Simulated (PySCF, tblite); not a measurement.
# C5H11BO2S: geometry, infrared bands and NMR shifts

Wanted: the infrared bands and NMR shifts of C5H11BO2S (`CC1(C)CSB(O)CO1`), by calculation.

Computed with tblite 0.8.0 and PySCF 2.14.0, with density-fitted response routines of our own, on a single molecule in the gas phase. Atoms count from 0, in the outputs and in this text.

**1. Starting geometry**

20 atoms, charge 0, multiplicity 1; geometry from: force field or distance geometry start.

Bonds of the start (Å): C0–C1 1.54, C1–C2 1.54, C1–C3 1.56, C3–S4 1.82, S4–B5 1.86, B5–O6 1.46, B5–C7 1.58, C7–O8 1.42, O8–C1 1.45, C0–H9 1.10, C0–H10 1.12, C0–H11 1.12, C2–H12 1.12, C2–H13 1.10, C2–H14 1.13, C3–H15 1.13, C3–H16 1.10, O6–H17 0.99, C7–H18 1.11, C7–H19 1.11.

**2. Geometry optimisation with GFN2-xTB**

What the job is given:

```
{"job": {"kind": "relax", "xc": "GFN2-xTB", "basis": "xTB"}, "charge": 0, "multiplicity": 1}
C     -1.246900    -0.155300    -1.441900
C     -0.682800     0.062500    -0.028900
C     -1.860200     0.190000     0.948600
C      0.151700     1.382700     0.066800
S      1.581800     1.425900    -1.055300
B      2.239700    -0.182300    -0.385400
O      3.449700    -0.199400     0.439900
C      1.218100    -1.382200    -0.343400
O      0.074800    -1.077800     0.436000
H     -0.471000    -0.136100    -2.215400
H     -1.981000     0.652100    -1.693900
H     -1.785500    -1.132300    -1.497900
H     -2.500700    -0.723100     0.928400
H     -1.505300     0.329700     1.985300
H     -2.511100     1.072200     0.679300
H      0.517500     1.519200     1.127800
H     -0.493800     2.248500    -0.165100
H      3.140000     0.067300     1.344100
H      1.721100    -2.250400     0.127300
H      0.939000    -1.700600    -1.367900
```

The run is started by

```sh
OMP_NUM_THREADS=1 python probes_run.py task.json out
```

The driver reads the jobs from task.json and runs them one after another.

The program printed:

```text
step      E/eV     max force
  0    -787.49996    2.627
  1    -787.78356    1.459
  2    -787.86602    1.138
  3    -787.88904    0.563
  4    -787.92221    0.435
  5    -787.93913    0.405
  6    -787.96189    0.412
  7    -787.97800    0.336
  8    -787.99122    0.292
  9    -788.00152    0.262
 10    -788.01266    0.272
 11    -788.02506    0.356
 12    -788.04007    0.379
 13    -788.05870    0.410
 14    -788.08241    0.686
 15    -788.11400    0.738
 16    -788.07669    2.472
 17    -788.17540    0.752
 18    -788.23163    0.830
 19    -788.33349    1.753
 20    -788.40500    0.633
 21    -788.45461    0.626
 22    -788.51029    1.044
 23    -788.54804    0.516
 24    -788.57751    0.362
 25    -788.59405    0.327
 26    -788.61471    0.521
 27    -788.63351    0.391
 28    -788.64735    0.472
 29    -788.65631    0.369
 30    -788.66327    0.338
 31    -788.67223    0.330
 32    -788.67966    0.268
 33    -788.68688    0.195
 34    -788.69393    0.175
 35    -788.70238    0.186
 36    -788.71272    0.263
 37    -788.72366    0.265
 38    -788.73282    0.235
 39    -788.74037    0.212
 40    -788.74765    0.219
 41    -788.75641    0.257
 42    -788.76790    0.259
 43    -788.77979    0.443
 44    -788.79153    0.471
 45    -788.80411    0.317
 46    -788.82178    0.280
 47    -788.83243    0.222
 48    -788.84552    0.222
 49    -788.85284    0.160
 50    -788.85898    0.178
 51    -788.86413    0.179
 52    -788.86906    0.235
 53    -788.87451    0.187
 54    -788.87887    0.165
 55    -788.88322    0.170
 56    -788.88895    0.246
 57    -788.89722    0.366
 58    -788.90511    0.298
 59    -788.91156    0.277
 60    -788.91644    0.142
 61    -788.92070    0.131
 62    -788.92390    0.169
 63    -788.92770    0.175
 64    -788.93242    0.140
 65    -788.93688    0.135
 66    -788.94110    0.137
 67    -788.94461    0.137
 68    -788.94744    0.123
 69    -788.94976    0.108
 70    -788.95182    0.092
 71    -788.95405    0.092
 72    -788.95695    0.142
 73    -788.96038    0.122
 74    -788.96378    0.123
 75    -788.96683    0.189
 76    -788.96965    0.120
 77    -788.97251    0.118
 78    -788.97462    0.096
 79    -788.97587    0.087
 80    -788.97676    0.079
 81    -788.97776    0.064
 82    -788.97896    0.074
 83    -788.98012    0.087
 84    -788.98130    0.081
 85    -788.98262    0.084
 86    -788.98424    0.087
 87    -788.98594    0.092
 88    -788.98727    0.088
 89    -788.98814    0.067
 90    -788.98871    0.073
 91    -788.98921    0.078
 92    -788.98962    0.062
 93    -788.98992    0.048
 94    -788.99012    0.035
 95    -788.99027    0.028
 96    -788.99038    0.024
 97    -788.99050    0.022
 98    -788.99062    0.025
 99    -788.99072    0.028
100    -788.99078    0.022
101    -788.99084    0.015
102    -788.99091    0.015
103    -788.99099    0.019
104    -788.99106    0.021
105    -788.99113    0.021
106    -788.99119    0.019
107    -788.99126    0.020
108    -788.99136    0.021
109    -788.99147    0.018
110    -788.99156    0.019
111    -788.99164    0.021
112    -788.99171    0.022
113    -788.99180    0.018
114    -788.99188    0.020
115    -788.99194    0.020
116    -788.99198    0.017
117    -788.99202    0.016
118    -788.99206    0.015
119    -788.99212    0.018
120    -788.99219    0.018
121    -788.99225    0.016
122    -788.99228    0.014
123    -788.99231    0.012
124    -788.99235    0.012
125    -788.99239    0.012
126    -788.99243    0.011
127    -788.99244    0.009
```

The steps of the relaxation: (not every step is listed)

| step | energy from step 0 (eV) | largest force (eV/Å) |
| --- | --- | --- |
| 0 | 0.0000 | 2.6266 |
| 1 | -0.2836 | 1.4589 |
| 2 | -0.3661 | 1.1378 |
| 3 | -0.3891 | 0.5632 |
| 4 | -0.4222 | 0.4350 |
| 5 | -0.4392 | 0.4053 |
| 6 | -0.4619 | 0.4120 |
| 7 | -0.4780 | 0.3361 |
| 8 | -0.4913 | 0.2924 |
| 19 | -0.8335 | 1.7532 |
| 30 | -1.1633 | 0.3381 |
| 41 | -1.2564 | 0.2566 |
| 52 | -1.3691 | 0.2346 |
| 63 | -1.4277 | 0.1754 |
| 74 | -1.4638 | 0.1227 |
| 85 | -1.4827 | 0.0837 |
| 96 | -1.4904 | 0.0239 |
| 107 | -1.4913 | 0.0199 |
| 118 | -1.4921 | 0.0148 |
| 122 | -1.4923 | 0.0136 |
| 123 | -1.4923 | 0.0123 |
| 124 | -1.4924 | 0.0119 |
| 125 | -1.4924 | 0.0124 |
| 126 | -1.4925 | 0.0110 |
| 127 | -1.4925 | 0.0087 |

Close pairs (by a distance rule), those that changed most:

| bond | before (Å) | after (Å) | change (Å) |
| --- | --- | --- | --- |
| B5–O6 | 1.465 | 1.337 | -0.128 |
| S4–B5 | 1.862 | 1.807 | -0.055 |
| C2–H14 | 1.129 | 1.086 | -0.043 |
| C3–H15 | 1.131 | 1.090 | -0.040 |
| O6–H17 | 0.992 | 0.958 | -0.034 |
| C0–H10 | 1.120 | 1.087 | -0.033 |
| C1–C3 | 1.565 | 1.534 | -0.031 |
| C0–H11 | 1.117 | 1.087 | -0.030 |

The final coordinates are the input of the step that follows.

**3. Vibrational analysis with GFN2-xTB**

What the job is given:

```
{"job": {"kind": "ir", "xc": "GFN2-xTB", "basis": "xTB"}, "charge": 0, "multiplicity": 1}
C     -0.901727    -0.036107    -1.448544
C     -0.778000     0.105104     0.072404
C     -2.173573     0.143892     0.706397
C     -0.051494     1.402089     0.450438
S      1.658850     1.526993    -0.187617
B      2.159179    -0.209473    -0.197326
O      3.385219    -0.575551    -0.585705
C      1.143050    -1.375186     0.194531
O     -0.148589    -1.014898     0.675319
H      0.070535     0.029586    -1.932013
H     -1.536054     0.754924    -1.839589
H     -1.346661    -0.998254    -1.690046
H     -2.712735    -0.761025     0.442347
H     -2.082060     0.182256     1.788149
H     -2.730063     1.009517     0.359715
H      0.010042     1.484976     1.535875
H     -0.576269     2.267792     0.049649
H      4.003857     0.110807    -0.839169
H      1.569482    -1.981822     0.999715
H      1.031861    -2.054944    -0.666051
```

The program printed:

```text
mode    cm-1     km/mol
  1      64.2      0.69
  2     111.8      5.78
  3     169.9      0.31
  4     190.7      1.32
  5     220.4      1.45
  6     239.5      0.45
  7     271.3      4.99
  8     306.2      1.75
  9     358.7      2.91
 10     366.1      4.53
 11     393.9      3.18
 12     415.7      4.59
 13     456.3      6.91
 14     566.0     11.54
 15     598.3     93.76
 16     604.1     88.42
 17     741.4      3.10
 18     792.8     12.75
 19     824.7     12.07
 20     864.0     32.34
 21     881.5     64.36
 22     918.9     34.72
 23     951.3      1.45
 24     970.4      4.70
 25    1006.6      0.47
 26    1043.1    202.65
 27    1096.1     88.77
 28    1101.3    185.59
 29    1170.7     15.14
 30    1195.7     56.98
 31    1215.9     28.85
 32    1233.4     68.76
 33    1258.5     68.03
 34    1265.2     58.26
 35    1316.3    101.77
 36    1391.2     11.89
 37    1406.2     13.01
 38    1434.3      1.71
 39    1458.1      7.29
 40    1470.1      1.21
 41    1486.6      3.12
 42    1489.6      1.96
 43    1500.6      2.72
 44    2838.1     47.09
 45    2949.6     19.96
 46    2984.7     12.32
 47    3004.2      7.84
 48    3032.0     27.83
 49    3041.8     11.48
 50    3043.0      3.40
 51    3048.3     34.93
 52    3050.8     35.11
 53    3056.0     20.07
 54    3596.5     18.93
```

Which atoms move in the most intense modes:

| cm⁻¹ | km/mol | atoms |
| --- | --- | --- |
| 598 | 93.8 | H17 40 %, O8 11 %, C7 10 % |
| 604 | 88.4 | H17 45 %, O8 11 % |
| 1043 | 202.7 | B5 28 %, H17 25 %, O8 17 %, C7 15 % |
| 1096 | 88.8 | H15 27 %, H16 26 %, C7 11 %, O8 11 % |
| 1101 | 185.6 | C7 21 %, O8 19 %, B5 16 % |
| 1233 | 68.8 | C1 39 %, H16 20 % |
| 1258 | 68.0 | B5 25 %, H19 21 %, H16 11 % |
| 1316 | 101.8 | B5 25 %, H19 22 %, C7 18 %, H18 18 % |

**4. NMR shieldings: PBE0/pcSseg-1**

The job, as its differences from that of step 3:

```diff
@@ -1,2 +1,2 @@
-{"job": {"kind": "ir", "xc": "GFN2-xTB", "basis": "xTB"}, "charge": 0, "multiplicity": 1}
+{"job": {"kind": "nmr", "xc": "PBE0", "basis": "pcSseg-1"}, "charge": 0, "multiplicity": 1}
 C     -0.901727    -0.036107    -1.448544
```

Level: GIAO PBE0/pcSseg-1 NMR shielding, non-relativistic, gas phase.

The program printed:

```text
coarse grid: 17136 points
cycle   1  E = -769.8876735728  dE =  1.216e+00  |g| = 8.326e-01  |ddm| = 3.945e+00
cycle   2  E = -769.7590235587  dE =  1.287e-01  |g| = 1.197e+00  |ddm| = 1.676e+00
cycle   3  E = -770.0174077755  dE = -2.584e-01  |g| = 1.265e-01  |ddm| = 1.107e+00
cycle   4  E = -770.0206629989  dE = -3.255e-03  |g| = 3.801e-02  |ddm| = 1.307e-01
cycle   5  E = -770.0209795077  dE = -3.165e-04  |g| = 8.951e-03  |ddm| = 3.755e-02
cycle   6  E = -770.0209961562  dE = -1.665e-05  |g| = 3.749e-03  |ddm| = 1.380e-02
cycle   7  E = -770.0209991754  dE = -3.019e-06  |g| = 8.031e-04  |ddm| = 4.187e-03
final grid: 160504 points
cycle   8  E = -770.0978266327  dE = -6.890e-05  |g| = 1.464e-02  |ddm| = 4.678e-02
cycle   9  E = -770.0977809086  dE =  4.572e-05  |g| = 2.134e-02  |ddm| = 2.680e-02
cycle  10  E = -770.0978700995  dE = -8.919e-05  |g| = 1.625e-03  |ddm| = 1.668e-02
cycle  11  E = -770.0978706367  dE = -5.372e-07  |g| = 3.101e-04  |ddm| = 1.730e-03
cycle  12  E = -770.0978706582  dE = -2.151e-08  |g| = 9.230e-05  |ddm| = 4.868e-04
cycle  13  E = -770.0978706601  dE = -1.956e-09  |g| = 3.620e-05  |ddm| = 1.511e-04
cycle  14  E = -770.0978706604  dE = -2.847e-10  |g| = 5.407e-06  |ddm| = 3.464e-05
converged SCF energy = -770.0978706604

GIAO shielding tensors (ppm)
atom      isotropic    diamagn.    paramagn.     s11        s22        s33       span
  0 C      164.729     250.097     -85.368    144.202    163.821    186.163     41.961
  1 C      115.256     242.067    -126.811     92.353    108.624    144.790     52.438
  2 C      154.490     247.399     -92.909    134.624    140.717    188.129     53.504
  3 C      146.030     251.535    -105.506    129.682    139.566    168.841     39.159
  4 S      544.958    1059.045    -514.087    404.095    588.894    641.883    237.788
  5 B       55.258     195.406    -140.147      7.505     49.720    108.550    101.045
  6 O      182.142     378.860    -196.718     56.235    188.905    301.284    245.049
  7 C      126.164     246.643    -120.479     99.554    109.417    169.520     69.967
  8 O      284.678     399.234    -114.557    236.129    264.141    353.762    117.633
  9 H       29.430      31.832      -2.402     24.552     30.982     32.757      8.206
 10 H       31.060      31.637      -0.577     27.577     28.088     37.516      9.939
 11 H       30.762      31.565      -0.803     27.573     27.739     36.974      9.401
 12 H       30.202      30.446      -0.244     26.396     28.003     36.207      9.810
 13 H       30.464      30.649      -0.186     26.732     28.223     36.436      9.704
 14 H       30.897      30.695       0.201     27.068     28.466     37.155     10.087
 15 H       28.661      32.385      -3.725     22.613     29.164     34.205     11.592
 16 H       29.458      32.717      -3.258     24.007     29.264     35.104     11.097
 17 H       26.503      28.874      -2.371     21.121     23.839     34.551     13.430
 18 H       27.782      29.117      -1.335     22.875     26.835     33.635     10.760
 19 H       27.882      30.098      -2.217     22.806     26.843     33.996     11.190
```

It took 94 s on 1 thread of Arm Neoverse N1, shared host; peak memory 0.97 GiB.

The references, computed at this level on geometries of the same kind, shield at (ppm): 1H TMS 31.72, 13C TMS 186.9, 17O H2O 336.1, 11B BF3·OEt2 100.1, 33S CS2 504. Their shielding less the atom's gives the shift. The references are single molecules in the gas phase, so shifts against H2O, NH3, PH3, H3PO4 or CFCl3 are not on the usual liquid scales and can be off by tens of ppm. Atoms listed in one row are averaged.

| atoms | environment | σ (ppm) | δ (ppm) | δ scaled to CDCl3 |
| --- | --- | --- | --- | --- |
| C1 | fully substituted sp3 carbon bonded to O | 115.3 | 71.7 | 68.0 |
| C7 | sp3 CH2 bonded to B and O | 126.2 | 60.8 | 57.4 |
| C3 | sp3 CH2 bonded to S | 146.0 | 40.9 | 33.6 |
| C0, C2 | methyl carbon | 159.6 | 27.3 | 24.7 |
| H17 | hydrogen on an oxygen bonded to B | 26.50 | 5.21 | – |
| H18, H19 | hydrogen on an sp3 CH2 bonded to B and O | 27.83 | 3.89 | 3.77 |
| H15, H16 | hydrogen on an sp3 CH2 bonded to S | 29.06 | 2.66 | 2.61 |
| H9, H10, H11, H12, H13, H14 | hydrogen on a methyl carbon | 30.47 | 1.25 | 1.28 |
| S4 | sulfur bonded to C, B, in a 6-membered ring | 545 | -41 | – |
| B5 | boron bonded to C, O, S, in a 6-membered ring | 55.3 | 44.8 | – |
| O6 | oxygen bonded to B, H | 182.1 | 153.9 | – |
| O8 | ether oxygen | 284.7 | 51.4 | – |

The scaled column applies a straight-line fit of computed shieldings to shifts measured in CDCl3, with any fitted terms for Cl, Br or S neighbours (root-mean-square error 0.16 ppm for H, 1.9 ppm for C).

The run also stored atomic charges by several schemes (e):

| atoms | Mulliken | IAO | Hirshfeld | ESP fit |
| --- | --- | --- | --- | --- |
| C0, C2 | -0.16 | -0.43 | -0.13 | -0.65 |
| C1 | -0.25 | 0.24 | 0.09 | 0.54 |
| C3 | -0.20 | -0.35 | -0.07 | -0.06 |
| S4 | -0.20 | 0.01 | -0.06 | -0.38 |
| B5 | 0.40 | 0.22 | 0.16 | 0.46 |
| O6 | -0.37 | -0.51 | -0.24 | -0.70 |
| C7 | -0.09 | -0.21 | -0.08 | 0.03 |
| O8 | -0.50 | -0.41 | -0.14 | -0.46 |

Mayer bond orders: C0–C1 1.00, C1–C2 1.02, C1–C3 0.97, C3–S4 0.97, S4–B5 1.13, B5–O6 1.30, B5–C7 0.97, C7–O8 0.89, O8–C1 0.92.

Ring of atoms C1, C3, S4, B5, C7, O8: NICS(0) -1.9, NICS(1) -2.0, NICS(1)zz -0.4 ppm (means of both faces).

The two faces differ (NICS(1)zz 2.2 and -2.9 ppm).

Orbitals, density, ELF and potential are computed afterwards from the orbital file.

Frontier orbitals at PBE0/pcSseg-1, with the share of their density that lies nearest to each atom:

| orbital | energy (eV) | lies on |
| --- | --- | --- |
| HOMO | -7.01 | O8 43 %; S4 15 %; B5 7 % |
| LUMO | 0.41 | B5 44 %; S4 15 %; O6 11 % |

ELF in a plane through or near 7 of the atoms.

Ten even steps from ' ' (0.00) to '@' (1.00):
```
                                                        
                                                        
                ..--++==..                              
                ==##%%##==      ..                      
              ..**%%@@%%**....==++--                    
                ++%%%%++##++++##%%++                    
          ..    --##++..##%%--==##::    ::..            
        --##++::--##@@****##..====  ::%%@@%%::          
        --####**--::##++..--@@@@**::**@@@@@@++          
        ::##****==@@..--  ..**::++##**@@@@@@==          
        --%%%%##==--@@##..::**--==%%::++**::            
        --%%%%++..**%%++====**====++%%@@**..            
        ..++++..  --####==--++::  ==@@@@@@++            
                ..##@@@@++  --..  ::@@@@@@==            
                ::@@@@@@**          ++%%**              
                  **@@@@--                              
                    ::::                                
                                                        
                                                        
                                                        
```
The map spans 13.1 Å across and 9.3 Å up, centred on the molecule. Atoms in the plane (x, y in Å): C1 (0.8, 0.0), C3 (0.4, 1.4), B5 (-2.2, 0.2), O6 (-3.5, 0.1), H12 (2.6, -1.2), H14 (2.9, 0.5), H19 (-1.5, -1.9).

On the surface of density 0.002 e/bohr³ the electrostatic potential runs from -1.43 V near O8 to 2.30 V near H17.

**5. Summary of results**

| quantity | value |
| --- | --- |
| strongest single infrared mode (GFN2-xTB) | 1043 cm⁻¹, 203 km/mol |
| zero-point energy (GFN2-xTB) | 100.7 kcal/mol |
| 13C shifts against TMS (PBE0/pcSseg-1, means over atoms taken as alike) | 71.7, 60.8, 40.9, 27.3 ppm |
| 1H shifts against TMS (PBE0/pcSseg-1, means over atoms taken as alike) | 5.21, 3.89, 2.66, 1.25 ppm |
| 33S shifts against CS2 (PBE0/pcSseg-1) | -41 ppm |
| 11B shifts against BF3·OEt2 (PBE0/pcSseg-1) | 44.8 ppm |
| 17O shifts against H2O (PBE0/pcSseg-1) | 153.9, 51.4 ppm |
| surface potential, least and greatest | -1.43 V and 2.30 V |

**Reading.** Over 127 steps the energy fell by 1.492 eV; of the close pairs, B5–O6 changed most, 1.465 to 1.337 Å. No mode is imaginary among the 54: a minimum at this level. The strongest single mode, at 1043 cm⁻¹, is carried by B5, H17, O8, C7. GFN2-xTB is a fitted tight-binding method: band positions and strengths are rough. Its intensities can rank the bands wrongly. C1 (fully substituted sp3 carbon bonded to O) lies farthest downfield among carbon, at 71.7 ppm; pulled downfield by the heteroatom.
